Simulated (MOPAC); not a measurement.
# CH5O2Si (SMILES [CH2][SiH](O)O): a chain of runs, part 2 of 3

MOPAC 23.2.5.

**4. The charge distribution at PM6-DH2 (COSMO acetonitrile) (run 3)**

Contents of mol.mop:

```
EPS=35.7 MULLIK DOUBLET BONDS VECTORS 1SCF PM6-DH2 THREADS=1 AUX(PRECISION=6)
CH5O2Si, PM6-DH2
[CH2][SiH](O)O
C -0.903553 1 0.250928 1 -1.133590 1
Si 0.222302 1 0.220666 1 0.290227 1
O 1.566281 1 -0.435306 1 -0.105143 1
O -0.487331 1 -0.365437 1 1.529022 1
H -1.974147 1 0.141707 1 -1.073004 1
H -0.543056 1 0.468758 1 -2.129757 1
H 0.563218 1 1.557262 1 0.661927 1
H 2.314677 1 -0.933722 1 -0.284469 1
H -0.841844 1 -0.816000 1 2.246376 1
```

Command:

```bash
$ mopac mol.mop
```

mol.out:

```text
MOPAC v23.2.5
PM6-DH2 CALCULATION RESULTS

 *  PM6-DH2    - CORRECT DISPERSION AND HYDROGEN BOND TERMS USING PM6-DH2
 *  DOUBLET    - SPIN STATE DEFINED AS A DOUBLET
 *  EPS=35.7   - USE COSMO IMPLICIT SOLVATION MODEL
 *  1SCF       - DO 1 SCF AND THEN STOP
 *  THREADS=1  - MULTI-THREADING NOT USED
 *  AUX        - OUTPUT AUXILIARY INFORMATION
 *  VECTORS    - FINAL EIGENVECTORS TO BE PRINTED
 *  BONDS      - FINAL BOND-ORDER MATRIX TO BE PRINTED
 *  MULLIK     - THE MULLIKEN ANALYSIS TO BE PERFORMED
EPS=35.7 MULLIK DOUBLET BONDS VECTORS 1SCF PM6-DH2 THREADS=1 AUX(PRECISION=6)
 CH5O2Si, PM6-DH2
 [CH2][SiH](O)O
   ATOM   CHEMICAL          X               Y               Z
  NUMBER   SYMBOL      (ANGSTROMS)     (ANGSTROMS)     (ANGSTROMS)

     1       C         -0.90355300  *   0.25092800  *  -1.13359000  *
     2      Si          0.22230200  *   0.22066600  *   0.29022700  *
     3       O          1.56628100  *  -0.43530600  *  -0.10514300  *
     4       O         -0.48733100  *  -0.36543700  *   1.52902200  *
     5       H         -1.97414700  *   0.14170700  *  -1.07300400  *
     6       H         -0.54305600  *   0.46875800  *  -2.12975700  *
     7       H          0.56321800  *   1.55726200  *   0.66192700  *
     8       H          2.31467700  *  -0.93372200  *  -0.28446900  *
     9       H         -0.84184400  *  -0.81600000  *   2.24637600  *

          CARTESIAN COORDINATES

    NO.       ATOM           X           Y           Z

     1         C         -0.9036      0.2509     -1.1336
     2        Si          0.2223      0.2207      0.2902
     3         O          1.5663     -0.4353     -0.1051
     4         O         -0.4873     -0.3654      1.5290
     5         H         -1.9741      0.1417     -1.0730
     6         H         -0.5431      0.4688     -2.1298
     7         H          0.5632      1.5573      0.6619
     8         H          2.3147     -0.9337     -0.2845
     9         H         -0.8418     -0.8160      2.2464

           Empirical Formula: C H5 O2 Si  =     9 atoms

      MOLECULAR POINT GROUP   :   C1

 DOUBLET STATE CALCULATION

          UHF CALCULATION, NO. OF ALPHA ELECTRONS =   13
                           NO. OF BETA  ELECTRONS =   12

          *********************************************
          *                                           *
          *                 WARNING                   *
          *                                           *
          *********************************************

          Dispersion parameters missing for Silicon

          *********************************************
          *                                           *
          *              END OF WARNING               *
          *                                           *
          *********************************************

 -------------------------------------------------------------------------------
 EPS=35.7 MULLIK DOUBLET BONDS VECTORS 1SCF PM6-DH2 THREADS=1 AUX(PRECISION=6)
 CH5O2Si, PM6-DH2
 [CH2][SiH](O)O

     1SCF WAS SPECIFIED, SO BFGS WAS NOT USED
     SCF FIELD WAS ACHIEVED

                              PM6-DH2 CALCULATION

          FINAL HEAT OF FORMATION =       -147.18140 KCAL/MOL =    -615.80697 KJ/MOL
          VAN DER WAALS AREA      =        107.76 SQUARE ANGSTROMS

          DIELECTRIC ENERGY       =         -0.32257 EV
          COSMO AREA              =        107.76 SQUARE ANGSTROMS
          COSMO VOLUME            =         92.89 CUBIC ANGSTROMS

          IONIZATION POTENTIAL    =          9.957218 EV
          ALPHA SOMO LUMO (EV)    =         -9.957  0.832
          BETA  SOMO LUMO (EV)    =        -10.672 -0.704
          NO. OF ALPHA ELECTRONS  =         13
          NO. OF BETA  ELECTRONS  =         12
          MOLECULAR WEIGHT        =         77.1348         POINT GROUP:  C1

          MOLECULAR DIMENSIONS (Angstroms)

            Atom       Atom       Distance
            H     9    H     6     4.57060
            H     5    H     8     4.42366
            H     7    H     5     2.29436

          SCF CALCULATIONS        =          2

          WALL-CLOCK TIME         =      0.020 SECONDS
          COMPUTATION TIME        =      0.020 SECONDS

   ATOM   CHEMICAL          X               Y               Z
  NUMBER   SYMBOL      (ANGSTROMS)     (ANGSTROMS)     (ANGSTROMS)

     1       C         -0.90355300  *   0.25092800  *  -1.13359000  *
     2      Si          0.22230200  *   0.22066600  *   0.29022700  *
     3       O          1.56628100  *  -0.43530600  *  -0.10514300  *
     4       O         -0.48733100  *  -0.36543700  *   1.52902200  *
     5       H         -1.97414700  *   0.14170700  *  -1.07300400  *
     6       H         -0.54305600  *   0.46875800  *  -2.12975700  *
     7       H          0.56321800  *   1.55726200  *   0.66192700  *
     8       H          2.31467700  *  -0.93372200  *  -0.28446900  *
     9       H         -0.84184400  *  -0.81600000  *   2.24637600  *

                             CARTESIAN COORDINATES

   1    C       -0.903553000     0.250928000    -1.133590000
   2   Si        0.222302000     0.220666000     0.290227000
   3    O        1.566281000    -0.435306000    -0.105143000
   4    O       -0.487331000    -0.365437000     1.529022000
   5    H       -1.974147000     0.141707000    -1.073004000
   6    H       -0.543056000     0.468758000    -2.129757000
   7    H        0.563218000     1.557262000     0.661927000
   8    H        2.314677000    -0.933722000    -0.284469000
   9    H       -0.841844000    -0.816000000     2.246376000

           Empirical Formula: C H5 O2 Si  =     9 atoms

      MOLECULAR POINT GROUP   :   C1

          ALPHA EIGENVECTORS

   Root No.       5         6         7         8         9        10        11        12

                 5 A       6 A       7 A       8 A       9 A      10 A      11 A      12 A

               -19.517   -15.204   -14.921   -14.665   -13.975   -13.534   -13.151   -10.970

  S   C    1   -0.0018   -0.0187    0.0514    0.0102    0.0026    0.0232   -0.0075   -0.1579
  Px  C    1   -0.0258    0.0717    0.0757   -0.4411   -0.2176    0.3389    0.2960   -0.3566
  Py  C    1   -0.0021    0.0587    0.1075   -0.0540   -0.0455    0.0275    0.1052    0.1699
  Pz  C    1    0.0213   -0.0012   -0.1057    0.2977    0.1415    0.3962   -0.3308   -0.4163
  S  Si    2    0.0019    0.0383    0.1033    0.0054   -0.0078    0.4204   -0.0770    0.0686
  Px Si    2   -0.1814   -0.0071    0.1849   -0.0496   -0.0866   -0.1055   -0.0525    0.1551
  Py Si    2    0.0043    0.3200    0.1807    0.0494    0.0046    0.1717   -0.0250    0.2387
  Pz Si    2    0.1436   -0.0365    0.1867    0.1165    0.0894   -0.0991    0.0549    0.1875
  x2 Si    2   -0.0695    0.1379   -0.0514    0.1477   -0.0359   -0.1615    0.0741   -0.2903
  xz Si    2   -0.0412   -0.1341    0.2054    0.0818   -0.0100    0.2162   -0.0189   -0.1655
  z2 Si    2    0.1355    0.0621    0.0839   -0.2059    0.0601   -0.0787   -0.0830   -0.2198
  yz Si    2   -0.1068    0.1260   -0.0490   -0.0295    0.1756    0.0865   -0.0036    0.0790
  xy Si    2    0.1407    0.0863   -0.0341    0.0437   -0.2074    0.0658   -0.0663    0.0791
  S   O    3   -0.1004    0.0336   -0.0409    0.0278    0.0035   -0.1058    0.0052   -0.0178
  Px  O    3    0.4829    0.2497    0.2575    0.2348   -0.3188    0.0475    0.0037   -0.0969
  Py  O    3   -0.2973    0.4729    0.1177    0.2023   -0.5054   -0.2652   -0.1785   -0.1428
  Pz  O    3   -0.1217   -0.3400    0.4583    0.4840    0.0177    0.0072    0.5153   -0.1157
  S   O    4    0.0987    0.0379   -0.0310   -0.0263   -0.0023   -0.1030    0.0353   -0.0180
  Px  O    4    0.2375   -0.3195    0.5171   -0.2879   -0.0346   -0.2110   -0.4785   -0.0874
  Py  O    4    0.2703    0.5034    0.1371   -0.0253    0.5706   -0.1691    0.2206   -0.1447
  Pz  O    4   -0.4645    0.1711    0.4064   -0.1407    0.3207    0.0082   -0.1752   -0.1082
  S   H    5    0.0168   -0.0593   -0.0399    0.3183    0.1628   -0.2054   -0.2404    0.1542
  S   H    6   -0.0193    0.0192    0.1198   -0.2894   -0.1502   -0.1531    0.3008    0.1440
  S   H    7    0.0001    0.1660    0.1977    0.0366   -0.0020    0.3830   -0.0754    0.4723
  S   H    8    0.3036    0.0262    0.0327   -0.0008    0.0033    0.1228   -0.0055    0.0172
  S   H    9   -0.3082    0.0247    0.0301    0.0042   -0.0076    0.1175   -0.0366    0.0170

   Root No.      13        14        15        16        17        18        19        20

                13 A      14 A      15 A      16 A      17 A      18 A      19 A      20 A

                -9.957     0.832     1.099     1.691     1.977     2.172     2.573     4.502

  S   C    1    0.0075   -0.0472   -0.0059   -0.1549   -0.0085    0.0646    0.1132    0.0182
  Px  C    1   -0.0622   -0.0745   -0.0419   -0.1175   -0.0135    0.0547    0.0735    0.0026
  Py  C    1    0.9174    0.2421    0.0491    0.0116    0.0361    0.1370   -0.0045    0.0024
  Pz  C    1    0.2045   -0.0536    0.0333   -0.1594   -0.0027    0.1165    0.0923    0.0307
  S  Si    2   -0.0616    0.2031    0.0158    0.4813    0.0315   -0.1662   -0.2524   -0.0101
  Px Si    2   -0.0700    0.1524    0.5279   -0.0832    0.1159   -0.2221    0.1254    0.3844
  Py Si    2    0.0802   -0.4108   -0.0454   -0.3695   -0.0330   -0.2091   -0.1962   -0.0152
  Pz Si    2   -0.0507    0.3171   -0.3662   -0.0974   -0.0547   -0.2962    0.1779   -0.2578
  x2 Si    2    0.0579    0.2155   -0.0679   -0.3340   -0.4193   -0.3620   -0.4716    0.0950
  xz Si    2   -0.0142    0.3135   -0.0371   -0.0509   -0.1277   -0.3584    0.5238    0.0377
  z2 Si    2    0.0052    0.1203    0.2543   -0.2397    0.6713   -0.2704   -0.1564   -0.2280
  yz Si    2   -0.1982    0.5162   -0.3524   -0.2795    0.2854    0.4196   -0.1563    0.2127
  xy Si    2   -0.1716    0.3479    0.5354   -0.1617   -0.3623    0.3397   -0.0576   -0.2799
  S   O    3    0.0320   -0.0853   -0.0583   -0.1828   -0.0027    0.0918    0.1759   -0.3389
  Px  O    3   -0.0456    0.0123   -0.0623    0.1368    0.1166    0.0736    0.0271   -0.0704
  Py  O    3   -0.0176    0.0117   -0.1536    0.1496    0.1227    0.0691    0.1141    0.0771
  Pz  O    3   -0.0540   -0.1004    0.0985   -0.0520    0.1380    0.2011   -0.1628    0.0146
  S   O    4    0.0204   -0.0942    0.0421   -0.1802   -0.0181    0.0885    0.1732    0.3255
  Px  O    4    0.0212   -0.0641   -0.1262   -0.0643   -0.1547    0.1703   -0.1524   -0.0352
  Py  O    4   -0.0306   -0.0064    0.1526    0.1741   -0.1071    0.0641    0.1307   -0.0682
  Pz  O    4   -0.0239   -0.0051    0.0223    0.1288   -0.1407    0.1032   -0.0033    0.0680
  S   H    5   -0.0115    0.0038    0.0845    0.0094    0.0991   -0.0412   -0.0040    0.0166
  S   H    6   -0.0178    0.0669   -0.0747    0.0106   -0.0954   -0.0147    0.0032   -0.0099
  S   H    7   -0.1147   -0.1148   -0.0086   -0.2627   -0.0131    0.0266    0.0998   -0.0063
  S   H    8   -0.0121    0.0360   -0.0364    0.1522   -0.0280   -0.0913   -0.2485    0.4276
  S   H    9   -0.0101    0.0262    0.0427    0.1519    0.0368   -0.0802   -0.2482   -0.4152

           BETA EIGENVECTORS

   Root No.       5         6         7         8         9        10        11        12

                 5 A       6 A       7 A       8 A       9 A      10 A      11 A      12 A

               -19.513   -15.186   -14.870   -14.504   -13.921   -13.338   -13.015   -10.672

  S   C    1   -0.0020   -0.0228    0.0521    0.0086    0.0028    0.0124   -0.0052    0.1621
  Px  C    1   -0.0237    0.0553    0.0515   -0.3745   -0.2246    0.3248    0.3314    0.3592
  Py  C    1   -0.0030    0.0255    0.0578   -0.0652   -0.0474   -0.0030    0.1033   -0.0705
  Pz  C    1    0.0195    0.0037   -0.0896    0.2486    0.1503    0.3180   -0.3626    0.4550
  S  Si    2    0.0010    0.0289    0.1049   -0.0014   -0.0078    0.4352   -0.0946   -0.0154
  Px Si    2   -0.1815   -0.0172    0.1818   -0.0513   -0.1029   -0.0924   -0.0328   -0.1767
  Py Si    2    0.0043    0.3065    0.1975    0.0344    0.0032    0.1891   -0.0336   -0.2199
  Pz Si    2    0.1434   -0.0447    0.1901    0.1035    0.0995   -0.0870    0.0434   -0.2115
  x2 Si    2   -0.0698    0.1426   -0.0381    0.1553   -0.0159   -0.1799    0.0751    0.2869
  xz Si    2   -0.0413   -0.1477    0.1996    0.0781   -0.0017    0.2059   -0.0269    0.1926
  z2 Si    2    0.1357    0.0553    0.0838   -0.2209    0.0261   -0.0940   -0.0591    0.2214
  yz Si    2   -0.1066    0.1323   -0.0341   -0.0471    0.1731    0.0972   -0.0193   -0.0886
  xy Si    2    0.1408    0.0904   -0.0258    0.0655   -0.2046    0.0809   -0.0579   -0.0851
  S   O    3   -0.1006    0.0372   -0.0382    0.0269    0.0055   -0.1090    0.0066    0.0085
  Px  O    3    0.4829    0.2341    0.2760    0.2593   -0.2961    0.0494    0.0160    0.0950
  Py  O    3   -0.2978    0.4686    0.1507    0.2330   -0.5054   -0.2655   -0.1354    0.1219
  Pz  O    3   -0.1224   -0.3624    0.4471    0.5063    0.1061    0.0161    0.4807    0.0961
  S   O    4    0.0988    0.0400   -0.0303   -0.0232   -0.0040   -0.1038    0.0415    0.0075
  Px  O    4    0.2371   -0.3503    0.4957   -0.3322   -0.1206   -0.2309   -0.4266    0.0764
  Py  O    4    0.2701    0.4980    0.1781   -0.0860    0.5704   -0.1749    0.1959    0.1223
  Pz  O    4   -0.4641    0.1462    0.4223   -0.2069    0.2762   -0.0082   -0.1709    0.1070
  S   H    5    0.0162   -0.0511   -0.0201    0.2905    0.1798   -0.2174   -0.2867   -0.1733
  S   H    6   -0.0189    0.0063    0.1048   -0.2627   -0.1682   -0.1234    0.3566   -0.1659
  S   H    7   -0.0003    0.1527    0.2085    0.0234   -0.0036    0.4251   -0.0964   -0.4489
  S   H    8    0.3040    0.0227    0.0331   -0.0024    0.0048    0.1245   -0.0108   -0.0059
  S   H    9   -0.3082    0.0215    0.0316    0.0009   -0.0090    0.1179   -0.0402   -0.0051

   Root No.      13        14        15        16        17        18        19        20

                13 A      14 A      15 A      16 A      17 A      18 A      19 A      20 A

                -0.704     1.083     1.566     1.746     1.994     2.571     2.620     4.507

  S   C    1    0.0047   -0.0123   -0.0559   -0.1521   -0.0305   -0.0373   -0.1129   -0.0060
  Px  C    1   -0.0441    0.0036   -0.1119   -0.1213   -0.0333   -0.0594   -0.0551    0.0057
  Py  C    1    0.6594    0.0802    0.4630    0.0410    0.0746    0.4673   -0.2689   -0.0156
  Pz  C    1    0.1531   -0.0376   -0.0042   -0.1552   -0.0304    0.0667   -0.1544   -0.0143
  S  Si    2   -0.0899    0.0512    0.1694    0.4765    0.0929    0.0882    0.2630    0.0031
  Px Si    2   -0.1499   -0.4455    0.3422   -0.0391    0.1850   -0.1425   -0.0399   -0.3632
  Py Si    2    0.3488   -0.0703   -0.1303   -0.3921   -0.0225   -0.1368    0.2865    0.0136
  Pz Si    2   -0.0936    0.4619    0.2788   -0.0429    0.0380   -0.2618   -0.0262    0.2824
  x2 Si    2   -0.0004    0.1554    0.4025   -0.3123   -0.3248   -0.0327    0.5441   -0.0991
  xz Si    2   -0.0971    0.1502    0.3997   -0.0065   -0.0145   -0.4581   -0.3504   -0.0575
  z2 Si    2   -0.0871   -0.2051    0.1630   -0.2626    0.7125    0.0199    0.1635    0.2209
  yz Si    2   -0.4437    0.4678   -0.0008   -0.2941    0.1937    0.4834   -0.1145   -0.2210
  xy Si    2   -0.3906   -0.4049    0.2954   -0.1311   -0.4051    0.3304   -0.1389    0.2756
  S   O    3    0.0554    0.0282   -0.0925   -0.1878   -0.0334   -0.0451   -0.1936    0.3319
  Px  O    3   -0.0400    0.0549   -0.0852    0.1269    0.0990    0.0511   -0.0566    0.0682
  Py  O    3   -0.0267    0.1419   -0.1117    0.1431    0.1062   -0.0049   -0.1203   -0.0771
  Pz  O    3   -0.0304   -0.1374   -0.1694   -0.0802    0.0753    0.2179    0.0543   -0.0182
  S   O    4    0.0382   -0.0720   -0.0714   -0.1829   -0.0473   -0.0525   -0.1869   -0.3336
  Px  O    4    0.0305    0.0955   -0.1247   -0.0786   -0.2007    0.1510    0.0773    0.0326
  Py  O    4   -0.0440   -0.1487    0.0077    0.1841   -0.1105   -0.0273   -0.1277    0.0703
  Pz  O    4   -0.0239   -0.0254   -0.0345    0.1280   -0.1574    0.0561   -0.0294   -0.0712
  S   H    5   -0.0123   -0.0826    0.0295    0.0133    0.1111   -0.0075    0.0149   -0.0171
  S   H    6   -0.0281    0.1006    0.0513    0.0251   -0.0851   -0.0168    0.0091    0.0185
  S   H    7    0.0123   -0.0305   -0.0879   -0.2623   -0.0363   -0.0957   -0.0775    0.0043
  S   H    8   -0.0053    0.0474    0.0410    0.1499   -0.0035    0.0596    0.2670   -0.4201
  S   H    9   -0.0084   -0.0304    0.0442    0.1474    0.0579    0.0897    0.2506    0.4248

              NET ATOMIC CHARGES AND DIPOLE CONTRIBUTIONS

  ATOM NO.   TYPE          CHARGE      No. of ELECS.   s-Pop       p-Pop       d-Pop
    1          C          -0.416418        4.4164     1.18240     3.23402
    2         Si           0.185206        3.8148     1.00377     1.34890     1.46212
    3          O          -0.439320        6.4393     1.54734     4.89198
    4          O          -0.433125        6.4331     1.54701     4.88611
    5          H           0.148390        0.8516     0.85161
    6          H           0.153738        0.8463     0.84626
    7          H           0.039447        0.9606     0.96055
    8          H           0.380542        0.6195     0.61946
    9          H           0.381541        0.6185     0.61846
 DIPOLE           X         Y         Z       TOTAL
 POINT-CHG.     0.700    -1.087     0.951     1.605
 HYBRID        -0.207    -1.214    -0.251     1.257
 SUM            0.494    -2.301     0.700     2.455

          ATOMIC ORBITAL ELECTRON POPULATIONS

     Atom    s        px        py        pz      x^2-y^2     xz        z^2       yz        xy
    1  C   1.18240   1.14487   0.92888   1.16027
    2 Si   1.00377   0.41398   0.49689   0.43804   0.35908   0.35963   0.29699   0.21111   0.23531
    3  O   1.54734   1.48384   1.65734   1.75080
    4  O   1.54701   1.69760   1.67439   1.51412
    5  H   0.85161
    6  H   0.84626
    7  H   0.96055
    8  H   0.61946
    9  H   0.61846

                    (SZ)    =    0.500000
                    (S**2)  =    0.754038

          ATOMIC ORBITAL SPIN POPULATIONS

    Atom   Total    s     px     py     pz   x^2-y^2  xz     z^2    yz     xy
         Atomic
    1  C  1.0155  0.023  0.046  0.876  0.070
    2 Si  0.0466 -0.007 -0.001  0.012 -0.005 -0.003 -0.006 -0.003  0.035  0.026
    3  O  0.0054  0.001  0.001  0.001  0.002
    4  O  0.0014  0.000  0.000  0.001  0.000
    5  H -0.0327 -0.033
    6  H -0.0325 -0.033
    7  H -0.0025 -0.003
    8  H -0.0006 -0.001
    9  H -0.0005 -0.000

          BONDING CONTRIBUTION OF EACH ALPHA M.O.

  0.7093  0.6909  0.9411  0.8933  0.8614  0.5003  0.5089  0.7218  0.4775  0.8657
  0.5435  0.9231  0.3191 -0.3578 -0.3420 -0.7544 -0.4011 -0.5108 -0.6070 -0.7628
 -0.8093 -0.9168 -0.9401 -0.8703 -0.7977 -0.8858

          BONDING CONTRIBUTION OF EACH BETA  M.O.

  0.7103  0.6923  0.9367  0.9047  0.8615  0.4955  0.5084  0.6646  0.4954  0.8804
  0.6295  0.9733 -0.0394 -0.3330 -0.3128 -0.7654 -0.4182 -0.3160 -0.5186 -0.7628
 -0.8439 -0.9156 -0.9110 -0.8254 -0.8242 -0.9664

            (VALENCIES)   BOND ORDERS

     1  C     (3.900)     2 Si 1.039     5  H 0.954     6  H 0.948     7  H 0.017

     2 Si     (5.199)     4  O 1.535     3  O 1.523     1  C 1.039     7  H 0.957     6  H 0.022     5  H 0.018
                          9  H 0.011     8  H 0.011

     3  O     (2.392)     2 Si 1.523     8  H 0.834     4  O 0.013

     4  O     (2.402)     2 Si 1.535     9  H 0.833     3  O 0.013

     5  H     (0.978)     1  C 0.954     2 Si 0.018

     6  H     (0.976)     1  C 0.948     2 Si 0.022

     7  H     (0.998)     2 Si 0.957     1  C 0.017

     8  H     (0.855)     3  O 0.834     2 Si 0.011

     9  H     (0.854)     4  O 0.833     2 Si 0.011

           MULLIKEN POPULATION ANALYSIS

        MULLIKEN POPULATIONS AND CHARGES

      NO.  ATOM   POPULATION      CHARGE
        1    C     4.606852     -0.606852
        2   Si     3.516589      0.483411
        3    O     6.556559     -0.556559
        4    O     6.550939     -0.550939
        5    H     0.823272      0.176728
        6    H     0.818596      0.181404
        7    H     0.959233      0.040767
        8    H     0.584462      0.415538
        9    H     0.583499      0.416501

 *                    *
 * JOB ENDED NORMALLY *
 *                    *

 TOTAL JOB TIME:             0.03 SECONDS

 == MOPAC DONE ==
```

It took 0.04 s on 1 thread of Arm Neoverse N1, shared host.

Atomic charges (e):

| atom | program's own | Mulliken |
| --- | --- | --- |
| C1 | -0.416 | -0.607 |
| Si2 | +0.185 | +0.483 |
| O3 | -0.439 | -0.557 |
| O4 | -0.433 | -0.551 |
| H5 | +0.148 | +0.177 |
| H6 | +0.154 | +0.181 |
| H7 | +0.039 | +0.041 |
| H8 | +0.381 | +0.416 |
| H9 | +0.382 | +0.416 |

**5. The quartet: a single-point energy at PM6-DH2 (COSMO acetonitrile) (run 4)**

Contents of run.mop:

```
PM6-DH2 EPS=35.7 QUARTET DISP 1SCF UHF AUX(PRECISION=9) THREADS=1
energy of CH5O2Si

C -0.903553 1 0.250928 1 -1.133590 1
Si 0.222302 1 0.220666 1 0.290227 1
O 1.566281 1 -0.435306 1 -0.105143 1
O -0.487331 1 -0.365437 1 1.529022 1
H -1.974147 1 0.141707 1 -1.073004 1
H -0.543056 1 0.468758 1 -2.129757 1
H 0.563218 1 1.557262 1 0.661927 1
H 2.314677 1 -0.933722 1 -0.284469 1
H -0.841844 1 -0.816000 1 2.246376 1
```

Command:

```bash
$ mopac run.mop
```

run.out, shortened:

```text
MOPAC v23.2.5
PM6-DH2 CALCULATION RESULTS
[...]
           Empirical Formula: C H5 O2 Si  =     9 atoms
      MOLECULAR POINT GROUP   :   C1
[...]
     SCF FIELD WAS ACHIEVED
[...]
                              SUM =        -25.96801 KCAL/MOL = FINAL HEAT OF FORMATION
          VAN DER WAALS AREA      =        107.76 SQUARE ANGSTROMS
          TOTAL ENERGY            =       -843.80111 EV
          ELECTRONIC ENERGY       =       -704.85258 EV
          CORE-CORE REPULSION     =       -138.94853 EV
          DIELECTRIC ENERGY       =         -0.43209 EV
          COSMO AREA              =        107.76 SQUARE ANGSTROMS
          COSMO VOLUME            =         92.89 CUBIC ANGSTROMS
          IONIZATION POTENTIAL    =          5.320671 EV
          ALPHA SOMO LUMO (EV)    =         -5.321  0.593
          BETA  SOMO LUMO (EV)    =        -12.378 -4.301
[...]
 DIPOLE           X         Y         Z       TOTAL
 POINT-CHG.    -1.203     0.149    -1.472     1.907
 HYBRID         0.093    -1.503     0.215     1.521
 SUM           -1.110    -1.353    -1.256     2.154
[...]
                    (S**2)  =    3.763367
[...]
 * JOB ENDED NORMALLY *
[...]
```

Run time: 0.06 s. Hardware: 1 thread of Arm Neoverse N1, shared host.

(Part 2 of 3 ends here.)
